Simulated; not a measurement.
# B3LYP/6-31G(d) (Cartesian functions) run of C5H10O2 (ethyl propionate)

What is the vertical ionisation energy of C5H10O2 (ethyl propionate) at B3LYP/6-31G* (Cartesian functions)? 

Program for the calculation: unnamed code.

27 further runs of the same task are left out: 27 set aside as unsound or not needed. Runs told in other sessions of the task aren't counted.

## 1. The structure to begin with

C5H10O2: 17 atoms, total charge 0, spin state singlet. SMILES: `CCOC(=O)CC`. The shape is that of a PBE0-D4/def2-TZVP optimisation. This is one conformer, not always the lowest.

Bond lengths: C1–C2 1.509 Å, C2–O3 1.433 Å, O3–C4 1.341 Å, C4–O5 1.202 Å, C4–C6 1.504 Å, C6–C7 1.514 Å, C1–H8 1.092 Å, C1–H9 1.091 Å, C1–H10 1.093 Å, C2–H11 1.091 Å, C2–H12 1.091 Å, C6–H13 1.095 Å, C6–H14 1.095 Å, C7–H15 1.091 Å, C7–H16 1.091 Å, C7–H17 1.091 Å. Some angles: C1–C2–O3 111.5°, C2–O3–C4 116.5°, O3–C4–O5 123.9°, O3–C4–C6 110.8°, O5–C4–C6 125.3°, C4–C6–C7 113.0°, C1–C2–H11 111.1°, C1–C2–H12 111.4°, O3–C2–H11 108.9°, O3–C2–H12 104.6°.

## 2. The energy at B3LYP/6-31G(d) (Cartesian functions)

File input.yaml:

```yaml
crystal:
  periodic: [false, false, false]
  atoms:
    - {symbol: C, position_ang: [1.084350, -0.405420, -2.437660]}
    - {symbol: C, position_ang: [1.671310, -0.558380, -1.055810]}
    - {symbol: O, position_ang: [0.658770, -0.851010, -0.085100]}
    - {symbol: C, position_ang: [0.003110, 0.198930, 0.429400]}
    - {symbol: O, position_ang: [0.230350, 1.341430, 0.132280]}
    - {symbol: C, position_ang: [-1.037330, -0.251720, 1.417480]}
    - {symbol: C, position_ang: [-1.794120, 0.898890, 2.045980]}
    - {symbol: H, position_ang: [0.528400, -1.300280, -2.724750]}
    - {symbol: H, position_ang: [0.416950, 0.456180, -2.480320]}
    - {symbol: H, position_ang: [1.885320, -0.252700, -3.164940]}
    - {symbol: H, position_ang: [2.201500, 0.345890, -0.752310]}
    - {symbol: H, position_ang: [2.353320, -1.408100, -1.005820]}
    - {symbol: H, position_ang: [-0.531080, -0.863190, 2.170990]}
    - {symbol: H, position_ang: [-1.709430, -0.937760, 0.892080]}
    - {symbol: H, position_ang: [-1.117510, 1.568040, 2.579290]}
    - {symbol: H, position_ang: [-2.305490, 1.492400, 1.286940]}
    - {symbol: H, position_ang: [-2.538430, 0.526800, 2.752260]}
basis:
  gaussian:
    orbitals: "6-31G*"
hamiltonian:
  xc: {name: B3LYP}
accuracy: high
output: {orbitals: {seedname: orbitals}}
```

Command:

```
dft run input.yaml --threads 1 --pin off --max-ram 3480MiB --events-out events.jsonl --progress --plain --runs-dir runs
```

What it wrote:

```text
Warning: RAYON_NUM_THREADS=1 ignored (pool sized by the plan → 1); use --threads N
Functional definition: B3LYP
  name "B3LYP"
  parameter a0 = 0.2
  parameter ax = 0.72
  parameter ac = 0.81
  exchange = (1 - a0 - ax)*slater_x + ax*b88_x + a0*exact_x
  correlation = (1 - ac)*vwn_rpa_c + ac*lyp_c
3053 factors; integrals over basis functions are off by at most 9.6e-9 eV
mean field evaluation 1: about -9432.3466 eV, gradient 7.1e1 eV
mean field evaluation 2: about -9424.5541 eV, gradient 9.6e1 eV
mean field evaluation 4: about -9442.6390 eV, gradient 4.7e0 eV
mean field evaluation 8: about -9442.9213 eV, gradient 9.7e-1 eV
mean field evaluation 16: about -9442.9239 eV, gradient 1.7e-4 eV
mean field -9442.92388753 eV, -347.0210522231 hartree, gradient 2.4e-8 eV, S^2 0.000000; 0 other end points of the search recorded, 0 dependent functions left out
reference -9442.92392935 eV, -347.0210537598 hartree; 28, 28 occupied and 97, 97 virtual orbitals, 3053 factors
Total energy: -9442.92392935 eV, -347.0210537598 hartree
```

Run time: 8.4 s. Hardware: 1 thread of AMD EPYC 9R45 (Zen 5), shared host; peak memory 0.58 GiB.

## 3. The doublet cation, same level

File in.yaml:

```yaml
crystal:
  periodic: [false, false, false]
  atoms:
    - {symbol: C, position_ang: [1.084350, -0.405420, -2.437660]}
    - {symbol: C, position_ang: [1.671310, -0.558380, -1.055810]}
    - {symbol: O, position_ang: [0.658770, -0.851010, -0.085100]}
    - {symbol: C, position_ang: [0.003110, 0.198930, 0.429400]}
    - {symbol: O, position_ang: [0.230350, 1.341430, 0.132280]}
    - {symbol: C, position_ang: [-1.037330, -0.251720, 1.417480]}
    - {symbol: C, position_ang: [-1.794120, 0.898890, 2.045980]}
    - {symbol: H, position_ang: [0.528400, -1.300280, -2.724750]}
    - {symbol: H, position_ang: [0.416950, 0.456180, -2.480320]}
    - {symbol: H, position_ang: [1.885320, -0.252700, -3.164940]}
    - {symbol: H, position_ang: [2.201500, 0.345890, -0.752310]}
    - {symbol: H, position_ang: [2.353320, -1.408100, -1.005820]}
    - {symbol: H, position_ang: [-0.531080, -0.863190, 2.170990]}
    - {symbol: H, position_ang: [-1.709430, -0.937760, 0.892080]}
    - {symbol: H, position_ang: [-1.117510, 1.568040, 2.579290]}
    - {symbol: H, position_ang: [-2.305490, 1.492400, 1.286940]}
    - {symbol: H, position_ang: [-2.538430, 0.526800, 2.752260]}
basis:
  gaussian:
    orbitals: "6-31G*"
accuracy: high
hamiltonian:
  xc: {name: B3LYP}
magnetization:
  spin_polarized: true
  initial_magnetization: 1
total_charge: 1
output: {orbitals: {seedname: orbitals}}
```

Command:

```
dft run in.yaml --threads 1 --pin off --max-ram 3480MiB --events-out events.jsonl --progress --plain --runs-dir runs
```

What it wrote (excerpt; [...] marks lines left out):

```text
Warning: RAYON_NUM_THREADS=1 ignored (pool sized by the plan → 1); use --threads N
[... 7 set-up lines as earlier in the session ...]
3054 factors; integrals over basis functions are off by at most 9.6e-9 eV
mean field evaluation 1: about -9417.5639 eV, gradient 5.8e1 eV
mean field evaluation 2: about -9403.4225 eV, gradient 8.3e1 eV
mean field evaluation 4: about -9432.0108 eV, gradient 1.3e1 eV
mean field evaluation 8: about -9432.7581 eV, gradient 5.1e-1 eV
mean field evaluation 16: about -9433.0124 eV, gradient 2.1e-2 eV
mean field evaluation 32: about -9433.0124 eV, gradient 2.2e-5 eV
mean field evaluation 64: about -9432.3829 eV, gradient 4.2e0 eV
mean field -9433.01244837 eV, -346.6568135520 hartree, gradient 8.3e-8 eV, S^2 0.755391; 7 other end points of the search recorded, 0 dependent functions left out
reference -9433.01248882 eV, -346.6568150387 hartree; 28, 27 occupied and 97, 98 virtual orbitals, 3054 factors
Total energy: -9433.01248882 eV, -346.6568150387 hartree
```

It took 25 s on 1 thread of AMD EPYC 9R45 (Zen 5), shared host; peak memory 0.79 GiB.

## 4. Summary of results

Level: B3LYP/6-31G* (Cartesian functions).

| quantity | value |
| --- | --- |
| singlet C5H10O2: total energy | -347.02105 Eh |
| singlet C5H10O2: HOMO energy | -7.28 eV |
| singlet C5H10O2: LUMO energy | 0.58 eV |
| singlet C5H10O2: HOMO–LUMO gap | 7.86 eV |
| doublet cation: total energy | -346.65682 Eh |
| doublet cation: HOMO energy (highest over α and β) | -14.28 eV |
| doublet cation: LUMO energy (lowest over α and β) | -12.46 eV |
| doublet cation: ⟨S²⟩ | 0.755 |
| vertical ionisation energy (to the doublet cation) | 9.911 eV |

**Reading.** The vertical ionisation energy comes to 9.91 eV (229 kcal/mol). −ε(HOMO) before ionisation, 7.28 eV, is 2.63 eV below this ionisation energy.
